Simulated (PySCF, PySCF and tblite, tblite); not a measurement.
# C₇H₁₀O₃: conformers and averaged spectra

Which conformers does C₇H₁₀O₃ (`CC(=O)O[C@H]1C[C@@H]2O[C@@H]2C1`) populate, and what do their averaged NMR parameters look like?

Computed with tblite 0.8.0 (tight binding) and PySCF 2.14.0 (DFT, with response routines of our own); each step states its level. Atoms count from 0 throughout.

### 1 The molecule as given

20 atoms, charge 0, multiplicity 1; geometry from: MMFF94s geometry.

Bonds of the start (Å): C0–C1 1.51, C0–H10 1.11, C0–H11 1.11, C0–H12 1.12, C1–O2 1.20, C1–O3 1.34, C4–C5 1.54, C4–C9 1.54, C4–H13 1.10, C5–C6 1.51, C5–H14 1.09, C5–H15 1.09, C6–C8 1.46, C6–H16 1.08, C6–O7 1.40, C8–C9 1.51, C8–H17 1.08, C9–H18 1.09, C9–H19 1.09, O3–C4 1.43, O7–C8 1.40.

### 2 GFN2-xTB relaxation, conformer 1

What the job is given:

```
{"job": {"xc": "GFN2-xTB", "basis": "xTB", "kind": "relax"}, "charge": 0, "multiplicity": 1}
C      2.871500    -0.988100    -1.533000
C      1.849700     0.023600    -1.086900
O      1.986600     1.216100    -1.126600
O      0.739400    -0.586500    -0.649600
C     -0.341100     0.247700    -0.238900
C     -1.635800    -0.582100    -0.211000
C     -2.431100     0.023800     0.924100
O     -2.505100     1.421500     0.904700
C     -1.548000     0.848700     1.750600
C     -0.145500     0.801800     1.188000
H      3.856700    -0.492100    -1.628200
H      2.910400    -1.828700    -0.804500
H      2.553900    -1.391000    -2.523600
H     -0.426000     1.082500    -0.942600
H     -1.396900    -1.621600     0.016700
H     -2.164300    -0.537100    -1.161500
H     -3.295700    -0.498100     1.314200
H     -1.697100     0.996800     2.812700
H      0.459900     0.109800     1.776400
H      0.339500     1.776300     1.171800
```

Command:

```sh
$ OMP_NUM_THREADS=1 python ens_run.py task.json out
```

One launch serves the whole session.

Standard output:

```text
step      E/eV     max force
  0    -878.62018    0.848
  1    -878.64321    0.416
  2    -878.65126    0.262
  3    -878.65218    0.130
  4    -878.65256    0.131
  5    -878.65269    0.065
  6    -878.65273    0.028
  7    -878.65277    0.016
  8    -878.65279    0.015
  9    -878.65280    0.009
 10    -878.65280    0.005
 11    -878.65281    0.004
 12    -878.65281    0.004
 13    -878.65281    0.004
```

The energy fell by 0.033 eV, and the atoms moved 0.01 Å (root mean square).

**GFN2-xTB relaxation, conformer 2**

What the job is given:

```
{"job": {"xc": "GFN2-xTB", "basis": "xTB", "kind": "relax"}, "charge": 0, "multiplicity": 1}
C      3.006700    -0.721800    -0.527600
C      1.539200    -0.574200    -0.213800
O      0.817200    -1.467100     0.140200
O      1.156400     0.696100    -0.398200
C     -0.209000     1.067900    -0.180700
C     -1.182000     0.303100    -1.107900
C     -2.070600    -0.511000    -0.192500
O     -2.941200     0.252600     0.595600
C     -1.765300    -0.206000     1.202800
C     -0.658900     0.823700     1.278500
H      3.139700    -0.658500    -1.632800
H      3.575100     0.111300    -0.056900
H      3.358500    -1.704800    -0.160900
H     -0.200400     2.135100    -0.415300
H     -0.632500    -0.348600    -1.785400
H     -1.777300     1.001000    -1.696600
H     -2.435400    -1.475200    -0.519600
H     -1.883900    -0.923500     2.003500
H      0.170600     0.449500     1.876600
H     -1.026100     1.747400     1.725400
```

Standard output:

```text
step      E/eV     max force
  0    -878.54887    0.842
  1    -878.57126    0.408
  2    -878.57902    0.258
  3    -878.57991    0.129
  4    -878.58028    0.126
  5    -878.58039    0.062
  6    -878.58044    0.027
  7    -878.58047    0.014
  8    -878.58049    0.016
  9    -878.58050    0.009
 10    -878.58050    0.005
 11    -878.58051    0.004
```

Relaxing gained 0.032 eV and moved the atoms by 0.01 Å on average (rms).

### 3 Shieldings, conformer 1: wB97X-D/6-31G*

What the job is given:

```
{"job": {"xc": "wB97X-D", "basis": "6-31G*", "kind": "nmr", "pop": true}, "charge": 0, "multiplicity": 1}
C      2.870540    -0.989065    -1.533558
C      1.848816     0.022951    -1.087785
O      1.986059     1.215477    -1.126647
O      0.738723    -0.586668    -0.649887
C     -0.341320     0.247763    -0.238796
C     -1.636027    -0.581966    -0.210946
C     -2.431248     0.023955     0.924168
O     -2.504850     1.421622     0.904829
C     -1.547996     0.848550     1.750702
C     -0.145453     0.801593     1.188076
H      3.840615    -0.511622    -1.628852
H      2.914321    -1.811297    -0.825510
H      2.569544    -1.385856    -2.501014
H     -0.426428     1.082452    -0.942796
H     -1.397066    -1.621341     0.017152
H     -2.164416    -0.537565    -1.161576
H     -3.296068    -0.497668     1.314179
H     -1.696726     0.996919     2.812847
H      0.459901     0.109477     1.776473
H      0.339988     1.775749     1.171783
```

Standard output:

```text
coarse grid: 17064 points
cycle   1  E = -498.0896178615  dE =  2.325e+00  |g| = 1.101e+00  |ddm| = 4.268e+00
cycle   2  E = -497.9496686004  dE =  1.399e-01  |g| = 1.464e+00  |ddm| = 1.838e+00
cycle   3  E = -498.3299857274  dE = -3.803e-01  |g| = 1.543e-01  |ddm| = 1.089e+00
cycle   4  E = -498.3335924961  dE = -3.607e-03  |g| = 7.926e-02  |ddm| = 1.540e-01
cycle   5  E = -498.3347143636  dE = -1.122e-03  |g| = 1.508e-02  |ddm| = 6.059e-02
cycle   6  E = -498.3347655418  dE = -5.118e-05  |g| = 4.967e-03  |ddm| = 1.732e-02
cycle   7  E = -498.3347712123  dE = -5.671e-06  |g| = 1.721e-03  |ddm| = 6.047e-03
final grid: 165800 points
cycle   8  E = -498.2444079873  dE = -1.649e-04  |g| = 7.196e-03  |ddm| = 4.534e-02
cycle   9  E = -498.2444119729  dE = -3.986e-06  |g| = 6.891e-03  |ddm| = 1.176e-02
cycle  10  E = -498.2444215137  dE = -9.541e-06  |g| = 1.116e-03  |ddm| = 5.600e-03
cycle  11  E = -498.2444217283  dE = -2.146e-07  |g| = 5.100e-04  |ddm| = 1.172e-03
cycle  12  E = -498.2444217846  dE = -5.632e-08  |g| = 9.628e-05  |ddm| = 5.810e-04
cycle  13  E = -498.2444217864  dE = -1.732e-09  |g| = 3.856e-05  |ddm| = 1.217e-04
cycle  14  E = -498.2444217867  dE = -3.408e-10  |g| = 1.596e-05  |ddm| = 4.824e-05
converged SCF energy = -498.2444217867

GIAO shielding tensors (ppm)
atom      isotropic    diamagn.    paramagn.     s11        s22        s33       span
  0 C      175.165     252.174     -77.009    154.253    169.006    202.235     47.982
  1 C       35.702     244.283    -208.581    -54.037     69.487     91.655    145.692
  2 O      -65.552     401.735    -467.287   -336.407   -174.971    314.723    651.130
  3 O      137.017     400.675    -263.658    -19.331    204.233    226.149    245.480
  4 C      127.286     242.434    -115.148     91.751    126.845    163.262     71.511
  5 C      163.261     250.323     -87.061    140.245    166.920    182.619     42.375
  6 C      147.551     249.894    -102.344    105.036    144.639    192.977     87.941
  7 O      322.225     400.022     -77.796    182.590    390.589    393.497    210.908
  8 C      146.599     247.852    -101.252    104.638    142.487    192.673     88.035
  9 C      162.151     250.519     -88.368    135.987    168.658    181.810     45.823
 10 H       30.835      27.468       3.367     26.783     29.396     36.327      9.544
 11 H       30.695      30.110       0.585     26.582     31.007     34.497      7.915
 12 H       30.492      28.589       1.903     27.155     29.407     34.914      7.760
 13 H       27.431      32.140      -4.708     23.594     28.018     30.681      7.087
 14 H       30.838      32.026      -1.188     26.381     29.760     36.373      9.992
 15 H       30.167      30.665      -0.498     26.302     28.550     35.648      9.347
 16 H       29.401      28.258       1.143     23.024     27.025     38.155     15.131
 17 H       29.366      28.138       1.227     23.082     26.878     38.137     15.055
 18 H       31.264      32.559      -1.295     26.926     30.530     36.336      9.410
 19 H       29.603      31.337      -1.734     25.033     29.548     34.229      9.196
```

Wall time 34 s (1 thread of Arm Neoverse V1, shared host).

In short: HOMO -9.41 eV, LUMO 2.57 eV; dipole 3.28 D.

### 4 Single-point energy, conformer 1: PBE0/def2-SVP

Changed since step 3:

```diff
@@ -1,2 +1,2 @@
-{"job": {"xc": "wB97X-D", "basis": "6-31G*", "kind": "nmr", "pop": true}, "charge": 0, "multiplicity": 1}
+{"job": {"xc": "PBE0", "basis": "def2-SVP", "kind": "sp"}, "charge": 0, "multiplicity": 1}
 C      2.870540    -0.989065    -1.533558
```

Standard output:

```text
coarse grid: 17064 points
cycle   1  E = -497.2038509925  dE =  1.837e+00  |g| = 1.006e+00  |ddm| = 4.796e+00
cycle   2  E = -496.8095422831  dE =  3.943e-01  |g| = 1.759e+00  |ddm| = 2.834e+00
cycle   3  E = -497.3880295055  dE = -5.785e-01  |g| = 2.847e-01  |ddm| = 2.016e+00
cycle   4  E = -497.4029593459  dE = -1.493e-02  |g| = 9.427e-02  |ddm| = 3.242e-01
cycle   5  E = -497.4044135850  dE = -1.454e-03  |g| = 2.851e-02  |ddm| = 8.643e-02
cycle   6  E = -497.4045889090  dE = -1.753e-04  |g| = 6.065e-03  |ddm| = 3.274e-02
cycle   7  E = -497.4045951323  dE = -6.223e-06  |g| = 2.510e-03  |ddm| = 7.467e-03
final grid: 165800 points
cycle   8  E = -497.4942608825  dE = -2.983e-05  |g| = 1.553e-02  |ddm| = 4.685e-02
cycle   9  E = -497.4941841717  dE =  7.671e-05  |g| = 2.536e-02  |ddm| = 3.906e-02
cycle  10  E = -497.4943079532  dE = -1.238e-04  |g| = 2.143e-03  |ddm| = 2.568e-02
cycle  11  E = -497.4943088396  dE = -8.864e-07  |g| = 4.724e-04  |ddm| = 2.182e-03
cycle  12  E = -497.4943088752  dE = -3.562e-08  |g| = 1.977e-04  |ddm| = 6.021e-04
cycle  13  E = -497.4943088829  dE = -7.712e-09  |g| = 4.647e-05  |ddm| = 2.272e-04
cycle  14  E = -497.4943088833  dE = -3.658e-10  |g| = 1.727e-05  |ddm| = 5.825e-05
converged SCF energy = -497.4943088833
```

Run time: 15 s. Hardware: 1 thread of Arm Neoverse V1, shared host.

This run: HOMO -7.68 eV, LUMO 0.49 eV; dipole 3.19 D.

### 5 Shieldings, conformer 2: wB97X-D/6-31G*

What the job is given:

```
{"job": {"xc": "wB97X-D", "basis": "6-31G*", "kind": "nmr", "pop": false}, "charge": 0, "multiplicity": 1}
C      3.006723    -0.720448    -0.528578
C      1.539405    -0.573354    -0.214389
O      0.818092    -1.466527     0.140410
O      1.155829     0.696538    -0.398661
C     -0.209476     1.068191    -0.180723
C     -1.182108     0.303139    -1.107964
C     -2.070490    -0.510957    -0.192479
O     -2.940904     0.252707     0.595614
C     -1.764972    -0.206163     1.202725
C     -0.658715     0.823579     1.278614
H      3.144007    -0.661909    -1.606217
H      3.567803     0.088731    -0.070264
H      3.360818    -1.682470    -0.171923
H     -0.200619     2.135490    -0.415355
H     -0.632432    -0.348427    -1.785536
H     -1.777451     1.000851    -1.696614
H     -2.435746    -1.474965    -0.519565
H     -1.883839    -0.923669     2.003208
H      0.170944     0.449447     1.876512
H     -1.026171     1.747172     1.725506
```

Standard output:

```text
coarse grid: 17064 points
cycle   1  E = -498.0841940503  dE =  2.311e+00  |g| = 1.098e+00  |ddm| = 4.251e+00
cycle   2  E = -497.9655446576  dE =  1.186e-01  |g| = 1.423e+00  |ddm| = 1.744e+00
cycle   3  E = -498.3234875729  dE = -3.579e-01  |g| = 1.428e-01  |ddm| = 1.005e+00
cycle   4  E = -498.3264830149  dE = -2.995e-03  |g| = 7.792e-02  |ddm| = 1.434e-01
cycle   5  E = -498.3275612106  dE = -1.078e-03  |g| = 1.561e-02  |ddm| = 5.989e-02
cycle   6  E = -498.3276153817  dE = -5.417e-05  |g| = 5.201e-03  |ddm| = 1.680e-02
cycle   7  E = -498.3276213695  dE = -5.988e-06  |g| = 1.740e-03  |ddm| = 6.200e-03
final grid: 165800 points
cycle   8  E = -498.2382713776  dE = -1.720e-04  |g| = 7.462e-03  |ddm| = 4.185e-02
cycle   9  E = -498.2382751491  dE = -3.772e-06  |g| = 7.364e-03  |ddm| = 1.200e-02
cycle  10  E = -498.2382860178  dE = -1.087e-05  |g| = 1.194e-03  |ddm| = 5.690e-03
cycle  11  E = -498.2382862601  dE = -2.423e-07  |g| = 5.601e-04  |ddm| = 1.267e-03
cycle  12  E = -498.2382863276  dE = -6.752e-08  |g| = 1.556e-04  |ddm| = 6.049e-04
cycle  13  E = -498.2382863321  dE = -4.456e-09  |g| = 4.658e-05  |ddm| = 1.573e-04
cycle  14  E = -498.2382863327  dE = -5.953e-10  |g| = 1.487e-05  |ddm| = 6.326e-05
converged SCF energy = -498.2382863327

GIAO shielding tensors (ppm)
atom      isotropic    diamagn.    paramagn.     s11        s22        s33       span
  0 C      174.068     252.637     -78.568    152.289    167.362    202.554     50.265
  1 C       34.904     245.848    -210.944    -55.760     70.619     89.852    145.612
  2 O      -79.324     404.572    -483.896   -368.465   -173.147    303.640    672.105
  3 O      125.300     399.463    -274.164    -10.459    165.827    220.531    230.990
  4 C      116.335     240.453    -124.118     86.262    119.722    143.021     56.758
  5 C      159.520     249.239     -89.719    138.947    163.749    175.864     36.917
  6 C      140.819     248.300    -107.480    102.175    131.792    188.491     86.315
  7 O      302.009     400.339     -98.331    152.996    366.574    386.456    233.460
  8 C      140.847     248.357    -107.510    102.226    131.825    188.490     86.264
  9 C      159.404     249.209     -89.805    138.747    163.729    175.735     36.988
 10 H       30.501      29.077       1.425     27.251     29.430     34.823      7.572
 11 H       30.619      29.498       1.121     26.706     30.313     34.839      8.132
 12 H       30.865      28.467       2.399     26.842     29.663     36.091      9.250
 13 H       27.996      30.996      -3.000     24.510     27.257     32.222      7.712
 14 H       30.580      32.067      -1.487     26.414     30.310     35.017      8.603
 15 H       30.382      30.129       0.253     26.120     28.929     36.097      9.977
 16 H       29.022      28.997       0.025     23.257     26.709     37.101     13.844
 17 H       29.018      28.996       0.022     23.252     26.696     37.107     13.854
 18 H       30.557      31.987      -1.429     26.433     30.251     34.988      8.555
 19 H       30.369      30.101       0.268     26.108     28.927     36.073      9.965
```

Wall time 33 s (1 thread of Arm Neoverse V1, shared host).

This run: HOMO -9.22 eV, LUMO 2.45 eV; dipole 2.50 D.

### 6 Single-point energy, conformer 2: PBE0/def2-SVP

Changed since step 5:

```diff
@@ -1,2 +1,2 @@
-{"job": {"xc": "wB97X-D", "basis": "6-31G*", "kind": "nmr", "pop": false}, "charge": 0, "multiplicity": 1}
+{"job": {"xc": "PBE0", "basis": "def2-SVP", "kind": "sp"}, "charge": 0, "multiplicity": 1}
 C      3.006723    -0.720448    -0.528578
```

Standard output:

```text
coarse grid: 17064 points
cycle   1  E = -497.1986219565  dE =  1.824e+00  |g| = 1.003e+00  |ddm| = 4.790e+00
cycle   2  E = -496.8434965783  dE =  3.551e-01  |g| = 1.701e+00  |ddm| = 2.505e+00
cycle   3  E = -497.3825648166  dE = -5.391e-01  |g| = 2.731e-01  |ddm| = 1.750e+00
cycle   4  E = -497.3961430736  dE = -1.358e-02  |g| = 9.335e-02  |ddm| = 2.968e-01
cycle   5  E = -497.3975610461  dE = -1.418e-03  |g| = 2.911e-02  |ddm| = 8.727e-02
cycle   6  E = -497.3977435848  dE = -1.825e-04  |g| = 6.296e-03  |ddm| = 3.173e-02
cycle   7  E = -497.3977501921  dE = -6.607e-06  |g| = 2.544e-03  |ddm| = 7.102e-03
final grid: 165800 points
cycle   8  E = -497.4873623868  dE = -3.218e-05  |g| = 1.547e-02  |ddm| = 4.228e-02
cycle   9  E = -497.4872901281  dE =  7.226e-05  |g| = 2.492e-02  |ddm| = 3.269e-02
cycle  10  E = -497.4874094719  dE = -1.193e-04  |g| = 1.852e-03  |ddm| = 2.091e-02
cycle  11  E = -497.4874101449  dE = -6.730e-07  |g| = 4.542e-04  |ddm| = 1.939e-03
cycle  12  E = -497.4874101755  dE = -3.056e-08  |g| = 2.171e-04  |ddm| = 5.716e-04
cycle  13  E = -497.4874101846  dE = -9.183e-09  |g| = 4.478e-05  |ddm| = 2.288e-04
cycle  14  E = -497.4874101850  dE = -3.274e-10  |g| = 1.818e-05  |ddm| = 5.582e-05
converged SCF energy = -497.4874101850
```

Run time: 15 s. Hardware: 1 thread of Arm Neoverse V1, shared host.

In short: HOMO -7.48 eV, LUMO 0.37 eV; dipole 2.45 D.

### 7 The ensemble: properties at wB97X-D/6-31G*

What the job is given:

```
{"job": {"study": "conf", "smiles": "CC(=O)O[C@H]1C[C@@H]2O[C@@H]2C1", "search": {"seed": 8770, "n_embed": 150, "ff_keep": 22, "window": 3.0, "nmax": 10, "temps": [150, 200, 250, 298.15, 400], "t_ref": 298.15, "order": 0.0005}, "level": {"nmr": {"xc": "wB97X-D", "basis": "6-31G*"}, "sp": {"xc": "PBE0", "basis": "def2-SVP"}}, "kind": "conf"}, "charge": 0, "multiplicity": 1}
C      2.870540    -0.989065    -1.533558
C      1.848816     0.022951    -1.087785
O      1.986059     1.215477    -1.126647
O      0.738723    -0.586668    -0.649887
C     -0.341320     0.247763    -0.238796
C     -1.636027    -0.581966    -0.210946
C     -2.431248     0.023955     0.924168
O     -2.504850     1.421622     0.904829
C     -1.547996     0.848550     1.750702
C     -0.145453     0.801593     1.188076
H      3.840615    -0.511622    -1.628852
H      2.914321    -1.811297    -0.825510
H      2.569544    -1.385856    -2.501014
H     -0.426428     1.082452    -0.942796
H     -1.397066    -1.621341     0.017152
H     -2.164416    -0.537565    -1.161576
H     -3.296068    -0.497668     1.314179
H     -1.696726     0.996919     2.812847
H      0.459901     0.109477     1.776473
H      0.339988     1.775749     1.171783
```

Standard output:

```text
conformer  sym    E(xTB)   E(DFT)   G(298.15 K)  weight  dipole/D
    1     C1      0.000    0.000    0.000   0.9993    3.188
    2     C1      1.667    3.688    4.269   0.0007    2.450

mean shielding (ppm) by class
class atoms           150 K      200 K      250 K   298.15 K      400 K
  0 C  0            175.165    175.165    175.165    175.164    175.161
  1 C  1             35.702     35.702     35.701     35.701     35.699
  2 O  2            -65.552    -65.552    -65.555    -65.562    -65.605
  3 O  3            137.017    137.017    137.015    137.009    136.972
  4 C  4            127.286    127.286    127.284    127.278    127.244
  5 C  5,9          162.706    162.706    162.706    162.704    162.694
  6 C  6,8          147.075    147.075    147.074     147.07    147.051
  7 O  7            322.225    322.225    322.221     322.21    322.147
  8 H  10,11,12      30.674     30.674     30.674     30.674     30.674
  9 H  13            27.431     27.431     27.432     27.432     27.434
 10 H  14,18         31.051     31.051     31.051     31.051     31.049
 11 H  15,19         29.885     29.885     29.885     29.885     29.887
 12 H  16,17         29.383     29.383     29.383     29.383     29.382
```

The search (ETKDG and KDG, MMFF94s, GFN2-xTB) embedded 150 structures, kept 3 distinct ones after the force field and 2 after xTB; 2 were carried on (window 3.0 kcal/mol at the search's own energies). Energies: PBE0/def2-SVP with D3(BJ).

The conformers at 298 K:

| no. | group | mirror pair | ΔE xTB | ΔE DFT | ΔG | weight (%) | μ (D) | O2–C1–O3–C4 (°) | C1–O3–C4–C5 (°) | A, B, C (GHz) |
| --- | --- | --- | --- | --- | --- | --- | --- | --- | --- | --- |
| 1 | C1 | yes | 0.00 | 0.00 | 0.00 | 99.9 | 3.19 | 1 | 162 | 3.75, 0.75, 0.69 |
| 2 | C1 | no | 1.67 | 3.69 | 4.27 | 0.1 | 2.45 | -1 | -60 | 3.24, 0.91, 0.88 |

Energies in kcal/mol. ΔG holds xTB vibrations and rotation, symmetry numbers and mirror pairs.

Weights (%) by temperature:

| no. | 150 K | 200 K | 250 K | 298 K | 400 K |
| --- | --- | --- | --- | --- | --- |
| 1 | 100.0 | 100.0 | 100.0 | 99.9 | 99.6 |
| 2 | 0.0 | 0.0 | 0.0 | 0.1 | 0.4 |

How the weights hang on the way they are made:

| scheme | 1 | 2 | mean μ (D) |
| --- | --- | --- | --- |
| DFT free energy | 100 | 0 | 3.19 |
| DFT energy, symmetry counted | 100 | 0 | 3.19 |
| DFT energy alone | 100 | 0 | 3.19 |
| xTB energy, symmetry counted | 97 | 3 | 3.17 |
| xTB free energy | 98 | 2 | 3.17 |
| lowest conformer only | 100 | 0 | 3.19 |
| equal weights | 50 | 50 | 2.82 |
| conformers found from three starts alone | 100 | 0 | 3.19 |

Shifts against references run at the same level (¹³C TMS 196.9, ¹H TMS 32.52, ¹⁷O H2O 326.7 ppm of shielding), by class of atoms, at 298 K:

| atoms | environment | no. 1 | no. 2 | average |
| --- | --- | --- | --- | --- |
| C1 | ester carbonyl carbon | 161.2 | 161.9 | 161.2 |
| C4 | sp3 CH bonded to O | 69.6 | 80.5 | 69.6 |
| C6, C8 | epoxide ring carbon | 49.8 | 56.0 | 49.8 |
| C5, C9 | sp3 CH2 in a ring | 34.1 | 37.4 | 34.1 |
| C0 | methyl carbon α to a carbonyl | 21.7 | 22.8 | 21.7 |
| H13 | hydrogen on an sp3 CH bonded to O | 5.09 | 4.52 | 5.09 |
| H16, H17 | hydrogen on an epoxide ring carbon | 3.13 | 3.50 | 3.13 |
| H15, H19 | hydrogen on an sp3 CH2 in a ring | 2.63 | 2.14 | 2.63 |
| H10, H11, H12 | hydrogen on a methyl carbon α to a carbonyl | 1.84 | 1.86 | 1.84 |
| H14, H18 | hydrogen on an sp3 CH2 in a ring | 1.47 | 1.95 | 1.47 |
| O2 | ester carbonyl oxygen | 392.2 | 406.0 | 392.2 |
| O3 | ester alkoxy oxygen | 189.7 | 201.4 | 189.7 |
| O7 | ether oxygen | 4.4 | 24.7 | 4.5 |

Effective distances for nuclear Overhauser effects, ⟨r⁻⁶⟩^(−1/6) over all pairs of two classes (Å): H14···H15 1.99; H13···H15 2.37; H14···H16 2.83; H13···H14 3.02; H15···H16 3.03; H13···H16 3.97.

### 8 Summary of results

| quantity | value |
| --- | --- |
| conformers | 2; the first in weight is no. 1 (C1), 100 % at 298 K |
| root-mean-square dipole | 3.19 D |
| averaged ¹³C shifts (wB97X-D/6-31G*) | 161.2, 69.6, 49.8, 34.1, 21.7 ppm |
| averaged ¹H shifts (wB97X-D/6-31G*) | 5.09, 3.13, 2.63, 1.84, 1.47 ppm |

What this shows: At 298 K conformer 1 holds 100 % of the ensemble (100 % at 150 K, 100 % at 400 K).
